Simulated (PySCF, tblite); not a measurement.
**C₇H₁₁GeN: geometry, infrared bands and NMR shifts**

Aim: predict the infrared bands and NMR shifts of C₇H₁₁GeN (`C[C@@H]1C=C[C@@H](C#N)[CH2][GeH2]1`).

The runs use tblite 0.8.0 and PySCF 2.14.0, with density-fitted response routines of our own; the level of theory stands in each step. All values are computed, except where a source is named. Atoms count from 0, in the outputs and in this text.

**1. Starting geometry**

20 atoms, charge 0, multiplicity 1; geometry from: force field or distance geometry start.

Bonds of the start (Å): C0–C1 1.53, C1–C2 1.47, C2–C3 1.34, C3–C4 1.49, C4–C5 1.44, C5–N6 1.16, C4–C7 1.53, C7–Ge8 1.96, Ge8–C1 1.93, C0–H9 1.10, C0–H10 1.10, C0–H11 1.11, C1–H12 1.14, C2–H13 1.08, C3–H14 1.09, C4–H15 1.09, C7–H16 1.11, C7–H17 1.10, Ge8–H18 1.56, Ge8–H19 1.54.

**2. Geometry optimisation with GFN2-xTB**

The job: settings as JSON, then the geometry in Å.

```
{"job": {"kind": "relax", "xc": "GFN2-xTB", "basis": "xTB"}, "charge": 0, "multiplicity": 1}
C      2.517200     0.326400     0.310300
C      1.010900     0.173800     0.494100
C      0.648100    -1.214300     0.173400
C     -0.603800    -1.616700    -0.061100
C     -1.758700    -0.673900     0.031500
C     -1.840300    -0.112600     1.353300
N     -1.898900     0.352800     2.416000
C     -1.653500     0.400600    -1.053900
Ge     0.000800     1.364800    -0.635300
H      2.772000    -0.221000    -0.609800
H      3.087900    -0.071700     1.166000
H      2.673100     1.415200     0.140700
H      0.774600     0.411400     1.580900
H      1.424500    -1.966700     0.092000
H     -0.789200    -2.663600    -0.292900
H     -2.650600    -1.252700    -0.194400
H     -2.508500     1.106900    -1.028400
H     -1.537900    -0.105800    -2.027100
H     -0.400200     2.675800     0.099300
H      0.727200     1.681900    -1.957900
```

Command:

```console
$ OMP_NUM_THREADS=1 python probes_run.py task.json out
```

One launch serves the whole session: the jobs run in the order shown.

What it wrote:

```text
step      E/eV     max force
  0    -689.88084    2.145
  1    -689.90506    7.179
  2    -690.06716    1.678
  3    -690.11130    1.343
  4    -690.14616    0.430
  5    -690.17954    0.593
  6    -690.20053    0.527
  7    -690.21429    0.274
  8    -690.22390    0.204
  9    -690.23273    0.282
 10    -690.23836    0.216
 11    -690.24213    0.119
 12    -690.24523    0.128
 13    -690.24821    0.181
 14    -690.25078    0.138
 15    -690.25285    0.099
 16    -690.25462    0.107
 17    -690.25629    0.121
 18    -690.25787    0.104
 19    -690.25940    0.079
 20    -690.26109    0.117
 21    -690.26306    0.126
 22    -690.26521    0.117
 23    -690.26743    0.126
 24    -690.26965    0.102
 25    -690.27172    0.125
 26    -690.27340    0.102
 27    -690.27463    0.070
 28    -690.27556    0.063
 29    -690.27635    0.071
 30    -690.27698    0.064
 31    -690.27746    0.053
 32    -690.27795    0.054
 33    -690.27862    0.081
 34    -690.27950    0.096
 35    -690.28037    0.073
 36    -690.28105    0.059
 37    -690.28158    0.064
 38    -690.28212    0.064
 39    -690.28269    0.054
 40    -690.28315    0.066
 41    -690.28343    0.050
 42    -690.28381    0.054
 43    -690.28417    0.044
 44    -690.28447    0.032
 45    -690.28468    0.033
 46    -690.28491    0.035
 47    -690.28513    0.040
 48    -690.28538    0.033
 49    -690.28556    0.029
 50    -690.28569    0.030
 51    -690.28579    0.029
 52    -690.28586    0.021
 53    -690.28591    0.020
 54    -690.28594    0.022
 55    -690.28598    0.020
 56    -690.28601    0.014
 57    -690.28604    0.011
 58    -690.28606    0.016
 59    -690.28608    0.019
 60    -690.28611    0.017
 61    -690.28613    0.009
```

Relaxation path: (not every step is listed)

```csv
step,energy from step 0 (eV),largest force (eV/Å)
0,0.0000,2.1446
1,-0.0242,7.1792
2,-0.1863,1.6782
3,-0.2305,1.3425
4,-0.2653,0.4295
5,-0.2987,0.5932
6,-0.3197,0.5268
7,-0.3334,0.2741
8,-0.3431,0.2037
12,-0.3644,0.1279
16,-0.3738,0.1073
20,-0.3802,0.1174
24,-0.3888,0.1025
28,-0.3947,0.0633
32,-0.3971,0.0536
36,-0.4002,0.0586
40,-0.4023,0.0658
44,-0.4036,0.0318
48,-0.4045,0.0332
52,-0.4050,0.0212
56,-0.4052,0.0141
57,-0.4052,0.0112
58,-0.4052,0.0160
59,-0.4052,0.0190
60,-0.4053,0.0167
61,-0.4053,0.0095
```

Close pairs (by a distance rule), those that changed most:

```csv
bond,before (Å),after (Å),change (Å)
C1–Ge8,1.927,2.005,+0.077
Ge8–H18,1.555,1.504,-0.051
C1–H12,1.137,1.096,-0.041
Ge8–H19,1.542,1.508,-0.034
C7–Ge8,1.960,1.985,+0.025
C0–H11,1.113,1.089,-0.024
C1–C2,1.470,1.493,+0.023
C7–H16,1.109,1.090,-0.019
```

The end geometry stands in the next job.

**3. Vibrational analysis with GFN2-xTB**

The job: settings as JSON, then the geometry in Å.

```
{"job": {"kind": "ir", "xc": "GFN2-xTB", "basis": "xTB"}, "charge": 0, "multiplicity": 1}
C      2.561880     0.350234     0.316030
C      1.056094     0.166782     0.465117
C      0.639096    -1.236919     0.174578
C     -0.611541    -1.646445     0.006624
C     -1.805919    -0.724516     0.024515
C     -1.902724    -0.100260     1.321851
N     -1.949412     0.409857     2.344882
C     -1.674159     0.378644    -1.045002
Ge    -0.014594     1.407772    -0.688911
H      2.871484     0.132846    -0.705150
H      3.100972    -0.315022     0.989738
H      2.844930     1.376248     0.545062
H      0.773849     0.397145     1.498903
H      1.437920    -1.964508     0.104832
H     -0.822404    -2.690922    -0.172821
H     -2.724268    -1.301070    -0.142480
H     -2.558020     1.016334    -1.024273
H     -1.628819    -0.093453    -2.027267
H     -0.297674     2.720415    -0.010988
H      0.698161     1.727517    -1.978276
```

What it wrote:

```text
mode    cm-1     km/mol
  1      45.7      1.88
  2      81.7      4.17
  3     131.8      2.95
  4     190.4      3.97
  5     216.8      0.13
  6     235.4      1.13
  7     263.4      3.05
  8     302.8      0.82
  9     318.7      1.25
 10     417.2     37.61
 11     463.6      3.19
 12     495.8     21.10
 13     516.7     20.20
 14     546.9      8.04
 15     586.4      3.09
 16     618.4     23.15
 17     648.5    203.57
 18     739.4     14.04
 19     761.9     10.76
 20     791.7     68.07
 21     837.2    200.49
 22     870.1      2.07
 23     902.8      1.08
 24     925.2      7.78
 25     995.5      6.33
 26    1009.7      5.50
 27    1052.9      2.78
 28    1101.2      0.83
 29    1116.8      5.08
 30    1140.6      2.60
 31    1156.4      6.88
 32    1168.0      7.99
 33    1237.5      1.37
 34    1263.0      0.33
 35    1270.8      0.28
 36    1282.8      4.44
 37    1350.3     11.33
 38    1412.6      1.93
 39    1449.9      1.27
 40    1497.0      1.87
 41    1500.1      4.62
 42    1694.8     14.28
 43    1937.4    278.14
 44    2010.0    467.26
 45    2396.2    176.68
 46    2895.0     18.71
 47    2909.6     32.17
 48    2968.3     36.99
 49    2982.2     23.34
 50    3006.9     43.69
 51    3012.4     30.99
 52    3020.3     20.96
 53    3043.3     35.66
 54    3073.1     61.42
```

The strongest bands and the atoms that carry them (share of the mass-weighted mode):

```csv
cm⁻¹,km/mol,atoms
648,203.6,"H19 38 %, H18 32 %"
792,68.1,"C7 27 %, H16 25 %, H17 19 %, C3 11 %"
837,200.5,"H19 49 %, H18 48 %"
1937,278.1,"H19 63 %, H18 36 %"
2010,467.3,"H18 63 %, H19 35 %"
2396,176.7,"C5 60 %, N6 40 %"
3007,43.7,H10 84 %
3073,61.4,H14 85 %
```

**4. Nuclear shieldings: PBE0/pcSseg-1**

Settings changed since step 3:

```diff
@@ -1,2 +1,2 @@
-{"job": {"kind": "ir", "xc": "GFN2-xTB", "basis": "xTB"}, "charge": 0, "multiplicity": 1}
+{"job": {"kind": "nmr", "xc": "PBE0", "basis": "pcSseg-1"}, "charge": 0, "multiplicity": 1}
 C      2.561880     0.350234     0.316030
```

Method: GIAO PBE0/pcSseg-1 NMR shielding, non-relativistic, gas phase.

What it wrote:

```text
coarse grid: 75992 points
cycle   1  E = -2404.0593371271  dE =  5.092e-01  |g| = 9.733e-01  |ddm| = 4.219e+00
cycle   2  E = -2403.9232432387  dE =  1.361e-01  |g| = 1.230e+00  |ddm| = 1.397e+00
cycle   3  E = -2404.1308454278  dE = -2.076e-01  |g| = 3.957e-01  |ddm| = 1.030e+00
cycle   4  E = -2404.1628787324  dE = -3.203e-02  |g| = 8.969e-02  |ddm| = 3.020e-01
cycle   5  E = -2404.1643097609  dE = -1.431e-03  |g| = 1.427e-02  |ddm| = 7.840e-02
cycle   6  E = -2404.1643590275  dE = -4.927e-05  |g| = 3.900e-03  |ddm| = 1.688e-02
cycle   7  E = -2404.1643620075  dE = -2.980e-06  |g| = 1.341e-03  |ddm| = 4.203e-03
final grid: 161584 points
cycle   8  E = -2404.1643277427  dE =  5.179e-07  |g| = 2.052e-03  |ddm| = 4.086e-03
cycle   9  E = -2404.1643255541  dE =  2.189e-06  |g| = 3.582e-03  |ddm| = 5.164e-03
cycle  10  E = -2404.1643287744  dE = -3.220e-06  |g| = 3.626e-04  |ddm| = 3.267e-03
cycle  11  E = -2404.1643288035  dE = -2.913e-08  |g| = 9.712e-05  |ddm| = 3.552e-04
cycle  12  E = -2404.1643288055  dE = -1.971e-09  |g| = 1.850e-05  |ddm| = 8.016e-05
cycle  13  E = -2404.1643288056  dE = -7.276e-11  |g| = 3.283e-06  |ddm| = 1.533e-05
converged SCF energy = -2404.1643288056

GIAO shielding tensors (ppm)
atom      isotropic    diamagn.    paramagn.     s11        s22        s33       span
  0 C      166.757     244.659     -77.902    151.271    162.878    186.121     34.850
  1 C      165.216     250.335     -85.119    157.870    162.956    174.822     16.953
  2 C       36.405     254.361    -217.956    -75.836     45.402    139.650    215.486
  3 C       55.921     253.941    -198.020    -49.174     63.387    153.549    202.723
  4 C      161.796     252.239     -90.442    154.496    160.653    170.239     15.744
  5 C       62.984     262.835    -199.851    -56.199    -48.346    293.499    349.698
  6 N      -28.561     340.402    -368.963   -200.733   -169.772    284.823    485.557
  7 C      172.174     249.231     -77.057    152.499    171.003    193.021     40.522
  8 Ge    1482.777    2755.633   -1272.856   1394.457   1469.762   1584.114    189.657
  9 H       30.470      29.722       0.748     25.927     28.804     36.680     10.753
 10 H       29.999      28.766       1.233     25.118     27.136     37.742     12.624
 11 H       30.205      28.943       1.262     24.690     28.814     37.111     12.421
 12 H       29.084      33.179      -4.095     23.642     28.316     35.294     11.652
 13 H       25.431      32.264      -6.833     22.700     25.179     28.413      5.713
 14 H       25.684      31.562      -5.878     22.454     26.887     27.711      5.257
 15 H       28.222      29.422      -1.200     24.227     24.849     35.590     11.363
 16 H       30.240      30.140       0.100     25.007     27.648     38.065     13.057
 17 H       30.723      30.715       0.008     25.201     27.813     39.154     13.953
 18 H       27.383      30.498      -3.115     21.232     21.723     39.193     17.961
 19 H       28.136      30.031      -1.894     21.361     22.875     40.173     18.812
```

It took 67 s on 1 thread of Arm Neoverse V2, shared host; peak memory 1.1 GiB.

The references, computed at this level on geometries of the same kind, shield at (ppm): 1H TMS 31.72, 13C TMS 186.9, 15N NH3 267.7, 73Ge GeMe4 1331. Their shielding less the atom's gives the shift. The references are single molecules in the gas phase, so shifts against H2O, NH3, PH3, H3PO4 or CFCl3 are not on the usual liquid scales and can be off by tens of ppm. Atoms listed in one row are averaged.

```csv
atoms,environment,σ (ppm),δ (ppm)
C2,alkene CH,36.4,150.5
C3,alkene CH,55.9,131.0
C5,nitrile carbon,63.0,123.9
C4,allylic sp3 CH,161.8,25.1
C1,allylic sp3 CH bonded to Ge,165.2,21.7
C0,methyl carbon,166.8,20.2
C7,sp3 CH2 bonded to Ge,172.2,14.8
H13,hydrogen on an alkene CH,25.43,6.29
H14,hydrogen on an alkene CH,25.68,6.03
H18,"hydrogen on a germanium bonded to 2 C, in a 6-membered ring",27.38,4.33
H19,"hydrogen on a germanium bonded to 2 C, in a 6-membered ring",28.14,3.58
H15,hydrogen on an allylic sp3 CH,28.22,3.50
H12,hydrogen on an allylic sp3 CH bonded to Ge,29.08,2.63
"H9, H10, H11",hydrogen on a methyl carbon,30.22,1.49
H16,hydrogen on an sp3 CH2 bonded to Ge,30.24,1.48
H17,hydrogen on an sp3 CH2 bonded to Ge,30.72,0.99
N6,nitrile nitrogen,-28.6,296.3
Ge8,"germanium bonded to 2 C, 2 H, in a 6-membered ring",1483,-152
```

Charges from the same density, by scheme (e):

```csv
atoms,Mulliken,IAO,Hirshfeld,ESP fit
C0,-0.19,-0.41,-0.12,-0.60
C1,-0.57,-0.34,-0.10,0.17
C2,-0.05,-0.13,-0.04,-0.23
C3,-0.06,-0.18,-0.05,-0.29
C4,-0.32,-0.15,-0.01,0.14
C5,0.16,0.14,0.09,0.29
N6,-0.25,-0.26,-0.23,-0.46
C7,-0.36,-0.49,-0.14,-0.38
Ge8,0.44,0.61,0.34,0.35
```

Mayer bond orders: C0–C1 1.04, C1–C2 0.98, C2–C3 1.91, C3–C4 1.00, C4–C5 0.96, C5–N6 3.02, C4–C7 1.00, C7–Ge8 0.93, Ge8–C1 0.88.

Ring of atoms C1, C2, C3, C4, C7, Ge8: NICS(0) -2.6, NICS(1) -3.5, NICS(1)zz -2.2 ppm (means of both faces; NICS(1) differs between them: -4.6 and -2.4).

Orbitals, density, ELF and potential are computed afterwards from the orbital file.

Frontier orbitals at PBE0/pcSseg-1, with the share of their density that lies nearest to each atom:

```csv
orbital,energy (eV),lies on
HOMO,-7.37,C3 30 %; C2 21 %; C1 12 %
LUMO,-0.29,"C2, C3 about 26 % each; H13, H14 about 7 % each"
```

ELF in a plane through or near 7 of the atoms.

Values, 10 rows by 14 columns:
```
0.00 0.00 0.00 0.00 0.00 0.00 0.00 0.00 0.00 0.00 0.00 0.00 0.00 0.00
0.00 0.00 0.00 0.00 0.00 0.00 0.00 0.00 0.00 0.00 0.00 0.00 0.00 0.00
0.00 0.00 0.00 0.00 0.02 0.83 0.23 0.04 0.89 0.78 0.00 0.00 0.00 0.00
0.00 0.00 0.06 0.18 0.02 0.99 0.86 0.61 0.72 0.39 0.15 0.19 0.00 0.00
0.00 0.00 0.19 0.56 0.40 0.29 0.54 0.72 0.77 0.49 1.00 0.98 0.04 0.00
0.00 0.00 0.11 0.71 0.69 0.52 0.64 0.16 0.44 0.91 0.19 0.02 0.00 0.00
0.00 0.00 0.08 0.25 0.04 0.24 0.44 0.64 0.88 0.83 0.99 0.40 0.00 0.00
0.00 0.00 0.00 0.00 0.01 0.35 0.37 0.19 0.22 0.39 0.95 0.12 0.00 0.00
0.00 0.00 0.00 0.00 0.00 0.04 0.07 0.08 0.02 0.00 0.00 0.00 0.00 0.00
0.00 0.00 0.00 0.00 0.00 0.00 0.00 0.00 0.00 0.00 0.00 0.00 0.00 0.00
```
The map spans 11.4 Å across and 10.4 Å up, centred on the molecule. Atoms in the plane (x, y in Å): C2 (-0.5, 1.3), C3 (0.8, 1.5), C7 (1.7, -0.9), Ge8 (-0.1, -1.5), H13 (-1.1, 2.0), H15 (2.9, 0.9), H16 (2.5, -1.6).

On the surface of density 0.002 e/bohr³ the electrostatic potential runs from -1.82 V near N6 to 1.17 V near H15.

**5. Outcome**

| quantity | value |
| --- | --- |
| strongest single infrared mode (GFN2-xTB) | 2010 cm⁻¹, 467 km/mol |
| zero-point energy (GFN2-xTB) | 97.0 kcal/mol |
| 13C shifts against TMS (PBE0/pcSseg-1) | 150.5, 131.0, 123.9, 25.1, 21.7, 20.2, 14.8 ppm |
| 1H shifts against TMS (PBE0/pcSseg-1, means over atoms taken as alike) | 6.29, 6.03, 4.33, 3.58, 3.50, 2.63, 1.49, 1.48, 0.99 ppm |
| 15N shifts against NH3 (PBE0/pcSseg-1) | 296.3 ppm |
| 73Ge shifts against GeMe4 (PBE0/pcSseg-1) | -152 ppm |
| surface potential, least and greatest | -1.82 V and 1.17 V |

**Reading.** The optimisation took 61 steps and gained 0.405 eV; among the close pairs (by a distance rule), C1–Ge8 changed most, from 1.927 to 2.005 Å. No mode is imaginary among the 54: a minimum at this level. The strongest single mode, at 2010 cm⁻¹, moves mainly H18 and H19. Unscaled tight-binding wavenumbers are off by several per cent, some by more. Its intensities can rank the bands wrongly. At PBE0/pcSseg-1: Shielding is most anisotropic at N6 (span 486 ppm, paramagnetic term -369 ppm). Spin-orbit coupling is left out, which matters for shieldings and couplings at and beside the heavy atoms.
